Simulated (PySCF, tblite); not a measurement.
# C5H14AsB: geometry, infrared bands and NMR shifts

What infrared bands and NMR shifts should C5H14AsB (`CC(C)(C)BC[AsH2]`) show?

Computed with tblite 0.8.0 and PySCF 2.14.0, with density-fitted response routines of our own, on a single molecule in the gas phase. Atoms are numbered from 0 throughout.

## 1. The starting structure

21 atoms, charge 0, multiplicity 1; geometry from: force field or distance geometry start.

Bonds of the start (Å): C0–C1 1.49, C1–C2 1.53, C1–C3 1.51, C1–B4 1.60, B4–C5 1.59, C5–As6 1.96, C0–H7 1.13, C0–H8 1.10, C0–H9 1.12, C2–H10 1.12, C2–H11 1.09, C2–H12 1.12, C3–H13 1.11, C3–H14 1.11, C3–H15 1.13, B4–H16 1.19, C5–H17 1.11, C5–H18 1.11, As6–H19 1.57, As6–H20 1.54.

## 2. Relaxing the molecule with GFN2-xTB

Job settings and geometry (Å):

```
{"job": {"kind": "relax", "xc": "GFN2-xTB", "basis": "xTB"}, "charge": 0, "multiplicity": 1}
C     -1.724100     0.238500    -1.149400
C     -0.874600    -0.054900     0.037600
C     -1.512700    -1.235400     0.774100
C     -0.740600     1.139300     0.948900
B      0.618100    -0.464600    -0.351300
C      1.762100     0.628500    -0.187300
As     3.554500    -0.116100    -0.450100
H     -2.461800     1.045700    -0.877100
H     -1.137500     0.495800    -2.038700
H     -2.349300    -0.659900    -1.365300
H     -1.779000    -1.967600    -0.031800
H     -0.770500    -1.651900     1.449700
H     -2.456700    -0.911200     1.286900
H     -0.228000     1.969300     0.414900
H     -1.738700     1.526500     1.244900
H     -0.173300     0.834100     1.873600
H      0.926400    -1.574100    -0.068600
H      1.708000     0.984900     0.863900
H      1.592200     1.495500    -0.865400
H      3.865500    -1.321300     0.505100
H      3.911100    -0.384000    -1.925300
```

Launch:

```sh
$ OMP_NUM_THREADS=1 python probes_run.py task.json out
```

The driver reads the jobs from task.json and runs them one after another.

The program printed:

```text
step      E/eV     max force
  0    -580.73931    4.111
  1    -581.25617    3.169
  2    -581.80056    1.496
  3    -582.00997    1.451
  4    -582.19860    1.051
  5    -582.29706    0.960
  6    -582.39235    0.637
  7    -582.42020    0.573
  8    -582.43984    0.264
  9    -582.45202    0.364
 10    -582.46922    0.333
 11    -582.48220    0.334
 12    -582.49525    0.292
 13    -582.51290    0.436
 14    -582.53959    0.543
 15    -582.57065    0.507
 16    -582.59741    0.364
 17    -582.61296    0.264
 18    -582.62149    0.266
 19    -582.63229    0.296
 20    -582.64392    0.320
 21    -582.65559    0.266
 22    -582.66720    0.336
 23    -582.67961    0.345
 24    -582.69169    0.364
 25    -582.70209    0.216
 26    -582.71023    0.228
 27    -582.71682    0.209
 28    -582.72219    0.247
 29    -582.72588    0.177
 30    -582.72803    0.181
 31    -582.73009    0.111
 32    -582.73213    0.107
 33    -582.73432    0.100
 34    -582.73596    0.094
 35    -582.73753    0.086
 36    -582.73924    0.107
 37    -582.74194    0.137
 38    -582.74589    0.173
 39    -582.75064    0.186
 40    -582.75484    0.126
 41    -582.75763    0.123
 42    -582.75956    0.110
 43    -582.76161    0.112
 44    -582.76379    0.121
 45    -582.76538    0.131
 46    -582.76738    0.104
 47    -582.76905    0.091
 48    -582.77149    0.107
 49    -582.77295    0.091
 50    -582.77435    0.089
 51    -582.77520    0.073
 52    -582.77614    0.098
 53    -582.77737    0.112
 54    -582.77897    0.098
 55    -582.78027    0.063
 56    -582.78099    0.062
 57    -582.78142    0.063
 58    -582.78186    0.050
 59    -582.78244    0.045
 60    -582.78288    0.050
 61    -582.78336    0.047
 62    -582.78378    0.060
 63    -582.78420    0.056
 64    -582.78454    0.040
 65    -582.78482    0.038
 66    -582.78509    0.039
 67    -582.78537    0.035
 68    -582.78564    0.037
 69    -582.78587    0.033
 70    -582.78606    0.029
 71    -582.78624    0.038
 72    -582.78648    0.041
 73    -582.78679    0.040
 74    -582.78715    0.041
 75    -582.78750    0.046
 76    -582.78786    0.059
 77    -582.78829    0.059
 78    -582.78879    0.062
 79    -582.78930    0.060
 80    -582.78975    0.045
 81    -582.79015    0.050
 82    -582.79056    0.043
 83    -582.79108    0.066
 84    -582.79171    0.056
 85    -582.79240    0.050
 86    -582.79275    0.039
 87    -582.79333    0.066
 88    -582.79399    0.088
 89    -582.79481    0.088
 90    -582.79542    0.092
 91    -582.79607    0.056
 92    -582.79653    0.051
 93    -582.79747    0.090
 94    -582.79835    0.105
 95    -582.79968    0.087
 96    -582.80075    0.083
 97    -582.80162    0.083
 98    -582.80243    0.106
 99    -582.80355    0.110
100    -582.80551    0.129
101    -582.80820    0.099
102    -582.81155    0.196
103    -582.81611    0.245
104    -582.82541    0.285
105    -582.83268    0.438
106    -582.85573    0.418
107    -582.87537    0.349
108    -582.89329    0.323
109    -582.90164    0.685
110    -582.92031    0.252
111    -582.93163    0.166
112    -582.94093    0.342
113    -582.94995    0.308
114    -582.95607    0.143
115    -582.96419    0.148
116    -582.96727    0.127
117    -582.97046    0.114
118    -582.97415    0.093
119    -582.97652    0.083
120    -582.97803    0.091
121    -582.97916    0.082
122    -582.98053    0.076
123    -582.98295    0.108
124    -582.98653    0.170
125    -582.99291    0.239
126    -583.00057    0.264
127    -583.00578    0.197
128    -583.00903    0.094
129    -583.01032    0.060
130    -583.01115    0.059
131    -583.01168    0.047
132    -583.01212    0.043
133    -583.01242    0.039
134    -583.01274    0.037
135    -583.01304    0.036
136    -583.01334    0.034
137    -583.01364    0.041
138    -583.01399    0.043
139    -583.01445    0.044
140    -583.01512    0.056
141    -583.01607    0.078
142    -583.01730    0.098
143    -583.01870    0.092
144    -583.02013    0.076
145    -583.02132    0.073
146    -583.02204    0.059
147    -583.02244    0.040
148    -583.02273    0.038
149    -583.02301    0.038
150    -583.02347    0.048
151    -583.02397    0.063
152    -583.02488    0.086
153    -583.02585    0.073
154    -583.02673    0.062
155    -583.02738    0.054
156    -583.02801    0.055
157    -583.02881    0.065
158    -583.02977    0.060
159    -583.03074    0.075
160    -583.03153    0.065
161    -583.03221    0.068
162    -583.03272    0.048
163    -583.03316    0.040
164    -583.03356    0.042
165    -583.03411    0.076
166    -583.03479    0.085
167    -583.03557    0.061
168    -583.03624    0.058
169    -583.03676    0.045
170    -583.03713    0.055
171    -583.03743    0.045
172    -583.03770    0.036
173    -583.03798    0.031
174    -583.03823    0.033
175    -583.03849    0.033
176    -583.03876    0.035
177    -583.03907    0.038
178    -583.03936    0.034
179    -583.03959    0.032
180    -583.03975    0.029
181    -583.03989    0.020
182    -583.04002    0.024
183    -583.04011    0.020
184    -583.04015    0.014
185    -583.04018    0.012
186    -583.04021    0.010
187    -583.04024    0.013
188    -583.04026    0.011
189    -583.04028    0.007
```

Hardware: 1 thread of Arm Neoverse N1, shared host.

Along the way: (not every step is listed)

```csv
step,energy from step 0 (eV),largest force (eV/Å)
0,0.0000,4.1106
1,-0.5169,3.1691
2,-1.0612,1.4956
3,-1.2707,1.4512
4,-1.4593,1.0512
5,-1.5577,0.9596
6,-1.6530,0.6372
7,-1.6809,0.5725
8,-1.7005,0.2645
25,-1.9628,0.2163
42,-2.0202,0.1097
59,-2.0431,0.0447
76,-2.0485,0.0595
93,-2.0582,0.0895
110,-2.1810,0.2524
127,-2.2665,0.1973
144,-2.2808,0.0759
161,-2.2929,0.0682
178,-2.3000,0.0341
184,-2.3008,0.0142
185,-2.3009,0.0120
186,-2.3009,0.0100
187,-2.3009,0.0128
188,-2.3009,0.0106
189,-2.3010,0.0073
```

Close pairs (by a distance rule), those that changed most:

```csv
bond,before (Å),after (Å),change (Å)
As6–H19,1.569,1.501,-0.068
C0–C1,1.489,1.541,+0.052
C5–As6,1.959,2.007,+0.049
B4–C5,1.591,1.544,-0.046
As6–H20,1.541,1.502,-0.039
C0–H7,1.127,1.089,-0.038
C3–H15,1.127,1.092,-0.035
C2–H10,1.121,1.087,-0.034
```

The end geometry stands in the next job.

## 3. Infrared spectrum with GFN2-xTB

Job settings and geometry (Å):

```
{"job": {"kind": "ir", "xc": "GFN2-xTB", "basis": "xTB"}, "charge": 0, "multiplicity": 1}
C     -1.821701     0.356708    -0.970634
C     -0.674582    -0.021854    -0.014259
C     -1.008642    -1.386239     0.610690
C     -0.625772     1.019937     1.109071
B      0.658502    -0.124869    -0.889024
C      1.866442     0.822036    -0.717537
As     3.079388    -0.204469     0.508768
H     -2.762900     0.422020    -0.426025
H     -1.629736     1.320316    -1.438647
H     -1.929938    -0.387524    -1.756100
H     -1.075955    -2.155655    -0.154764
H     -0.235930    -1.680133     1.320966
H     -1.960107    -1.343979     1.140200
H     -0.513527     2.023424     0.703683
H     -1.544891     0.995682     1.694020
H      0.210050     0.822995     1.783004
H      0.725795    -0.989029    -1.682759
H      1.689641     1.785121    -0.236621
H      2.468317     0.997728    -1.613439
H      2.018211    -0.775917     1.403226
H      3.058416    -1.479357    -0.284765
```

The program printed:

```text
mode    cm-1     km/mol
  1      19.9      0.50
  2      83.0      0.05
  3      99.2      0.40
  4     131.0      0.20
  5     197.7      0.14
  6     228.1      0.29
  7     254.3      0.14
  8     269.3      0.11
  9     320.4      1.38
 10     326.4      0.05
 11     393.5      0.20
 12     397.5      1.81
 13     457.2      2.34
 14     530.2     46.83
 15     632.1      0.83
 16     697.6     39.64
 17     721.5     26.96
 18     742.2     76.94
 19     844.3     23.14
 20     906.7     30.79
 21     961.0      0.05
 22     964.4      0.74
 23     967.2      6.31
 24     977.7     16.78
 25    1017.4    115.72
 26    1018.8     18.40
 27    1037.0      3.93
 28    1058.8     27.04
 29    1084.8     47.81
 30    1157.5    176.06
 31    1199.4      1.01
 32    1229.6     20.69
 33    1269.5     28.16
 34    1400.9      1.60
 35    1402.8      2.29
 36    1425.3      1.49
 37    1447.3      5.55
 38    1494.7      0.27
 39    1499.0      0.48
 40    1499.3      0.23
 41    1508.2      2.30
 42    1512.8      3.55
 43    1518.4      3.84
 44    1933.4    799.49
 45    1944.7    515.78
 46    2591.5    136.57
 47    2928.7     59.24
 48    2960.9     35.70
 49    2977.2     43.80
 50    2995.6     39.94
 51    3000.3      2.11
 52    3003.4     48.46
 53    3007.4    130.04
 54    3020.5      6.71
 55    3027.4     66.66
 56    3032.7     12.25
 57    3036.6     67.54
```

The strongest bands and the atoms that carry them (share of the mass-weighted mode):

```csv
cm⁻¹,km/mol,atoms
742,76.9,"H16 38 %, B4 27 %, H19 18 %"
1017,115.7,"H20 43 %, H19 42 %"
1158,176.1,"B4 33 %, H16 19 %, C5 11 %"
1933,799.5,"H20 83 %, H19 15 %"
1945,515.8,"H19 83 %, H20 15 %"
2592,136.6,H16 92 %
3007,130.0,"H14 41 %, H12 25 %, H7 18 %"
3037,67.5,"H9 48 %, H10 42 %"
```

## 4. Nuclear shieldings: PBE0/pcSseg-1

Same as in step 3 but for these lines:

```diff
@@ -1,2 +1,2 @@
-{"job": {"kind": "ir", "xc": "GFN2-xTB", "basis": "xTB"}, "charge": 0, "multiplicity": 1}
+{"job": {"kind": "nmr", "xc": "PBE0", "basis": "pcSseg-1"}, "charge": 0, "multiplicity": 1}
 C     -1.821701     0.356708    -0.970634
```

Level: GIAO PBE0/pcSseg-1 NMR shielding, non-relativistic, gas phase.

The program printed:

```text
coarse grid: 73024 points
cycle   1  E = -2458.7723709355  dE = -4.297e-01  |g| = 8.292e-01  |ddm| = 3.899e+00
cycle   2  E = -2458.7349180534  dE =  3.745e-02  |g| = 7.935e-01  |ddm| = 1.121e+00
cycle   3  E = -2458.8464969761  dE = -1.116e-01  |g| = 1.422e-01  |ddm| = 8.107e-01
cycle   4  E = -2458.8517770998  dE = -5.280e-03  |g| = 3.957e-02  |ddm| = 1.877e-01
cycle   5  E = -2458.8521751434  dE = -3.980e-04  |g| = 7.779e-03  |ddm| = 4.001e-02
cycle   6  E = -2458.8521903476  dE = -1.520e-05  |g| = 1.699e-03  |ddm| = 9.020e-03
cycle   7  E = -2458.8521909363  dE = -5.888e-07  |g| = 6.908e-04  |ddm| = 2.134e-03
final grid: 155536 points
cycle   8  E = -2458.8521474122  dE = -1.185e-07  |g| = 9.439e-04  |ddm| = 5.124e-03
cycle   9  E = -2458.8521472171  dE =  1.951e-07  |g| = 1.299e-03  |ddm| = 2.039e-03
cycle  10  E = -2458.8521476379  dE = -4.207e-07  |g| = 4.736e-05  |ddm| = 1.154e-03
cycle  11  E = -2458.8521476384  dE = -5.161e-10  |g| = 1.621e-05  |ddm| = 6.205e-05
converged SCF energy = -2458.8521476384

GIAO shielding tensors (ppm)
atom      isotropic    diamagn.    paramagn.     s11        s22        s33       span
  0 C      160.744     248.140     -87.396    143.514    151.113    187.604     44.090
  1 C      158.729     245.097     -86.368    145.324    159.386    171.478     26.154
  2 C      151.870     248.734     -96.863    134.838    138.554    182.220     47.382
  3 C      159.389     249.443     -90.054    145.215    149.316    183.637     38.422
  4 B       33.411     191.119    -157.708    -31.172     17.587    113.819    144.992
  5 C      172.665     253.654     -80.989    158.956    170.278    188.761     29.806
  6 As    1882.625    2876.148    -993.523   1621.311   1989.747   2036.819    415.508
  7 H       30.855      31.210      -0.355     27.405     28.414     36.745      9.340
  8 H       30.976      31.215      -0.239     26.230     29.043     37.656     11.426
  9 H       30.591      31.097      -0.506     26.269     28.125     37.378     11.109
 10 H       30.126      31.752      -1.626     27.028     27.357     35.993      8.965
 11 H       30.724      31.953      -1.229     25.824     30.465     35.883     10.059
 12 H       30.743      31.814      -1.071     27.394     28.058     36.777      9.384
 13 H       30.666      32.791      -2.124     26.615     29.242     36.142      9.528
 14 H       30.993      32.210      -1.217     27.195     28.979     36.804      9.609
 15 H       30.661      33.083      -2.422     25.510     31.326     35.145      9.635
 16 H       25.378      32.403      -7.025     20.724     26.574     28.837      8.113
 17 H       30.061      32.642      -2.581     25.387     28.184     36.613     11.227
 18 H       30.241      30.086       0.155     24.342     27.015     39.366     15.024
 19 H       29.736      30.923      -1.186     21.188     27.016     41.005     19.817
 20 H       29.353      29.415      -0.063     22.298     24.350     41.410     19.111
```

It took 81 s on 1 thread of Arm Neoverse N1, shared host; peak memory 1 GiB.

Shifts follow as δ = σ(reference) − σ, with reference shieldings (ppm) from runs at the same level and on the same kind of geometry: 1H TMS 31.72, 13C TMS 186.9, 11B BF3·OEt2 100.1, 75As AsH3 1989. The references are single molecules in the gas phase. Shifts against hydride references such as AlH4− lie on their own scale. Atoms listed in one row are averaged.

```csv
atoms,environment,σ (ppm),δ (ppm)
"C0, C2, C3",methyl carbon,157.3,29.6
C1,fully substituted sp3 carbon bonded to B,158.7,28.2
C5,sp3 CH2 bonded to As and B,172.7,14.3
H16,hydrogen on a boron bonded to 2 C,25.38,6.34
"H19, H20",hydrogen on an arsenic bonded to C,29.54,2.17
"H17, H18",hydrogen on an sp3 CH2 bonded to As and B,30.15,1.57
"H7, H8, H9, H10, H11 and 4 more",hydrogen on a methyl carbon,30.70,1.01
B4,"boron bonded to 2 C, H",33.4,66.7
As6,"arsenic bonded to C, 2 H",1883,106
```

Charges from the same density, by scheme (e):

```csv
atoms,Mulliken,IAO,Hirshfeld,ESP fit
"C0, C2, C3",-0.18,-0.40,-0.12,-0.56
C1,-0.70,-0.07,-0.04,0.65
B4,0.42,0.13,0.13,-0.06
C5,-0.54,-0.55,-0.18,-0.20
As6,-0.07,0.27,0.18,-0.14
```

Mayer bond orders: C0–C1 1.02, C1–C2 1.01, C1–C3 1.03, C1–B4 0.89, B4–C5 0.98, C5–As6 0.97.

## 5. Summary of results

| quantity | value |
| --- | --- |
| strongest single infrared mode (GFN2-xTB) | 1933 cm⁻¹, 799 km/mol |
| zero-point energy (GFN2-xTB) | 109.2 kcal/mol |
| 13C shifts against TMS (PBE0/pcSseg-1, means over atoms taken as alike) | 29.6, 28.2, 14.3 ppm |
| 1H shifts against TMS (PBE0/pcSseg-1, means over atoms taken as alike) | 6.34, 2.17, 1.57, 1.01 ppm |
| 11B shifts against BF3·OEt2 (PBE0/pcSseg-1) | 66.7 ppm |
| 75As shifts against AsH3 (PBE0/pcSseg-1) | 106 ppm |

The optimisation took 189 steps and gained 2.301 eV; among the close pairs (by a distance rule), As6–H19 changed most, from 1.569 to 1.501 Å. All 57 modes are real, so the xTB geometry is a minimum. The strongest single mode, at 1933 cm⁻¹, moves mainly H20. Unscaled tight-binding wavenumbers are off by several per cent, some by more. Its intensities can rank the bands wrongly. At PBE0/pcSseg-1: The widest tensor belongs to As6: span 416 ppm, with a paramagnetic part of -994 ppm. Spin-orbit coupling is left out, which matters for shieldings and couplings at and beside the heavy atoms.
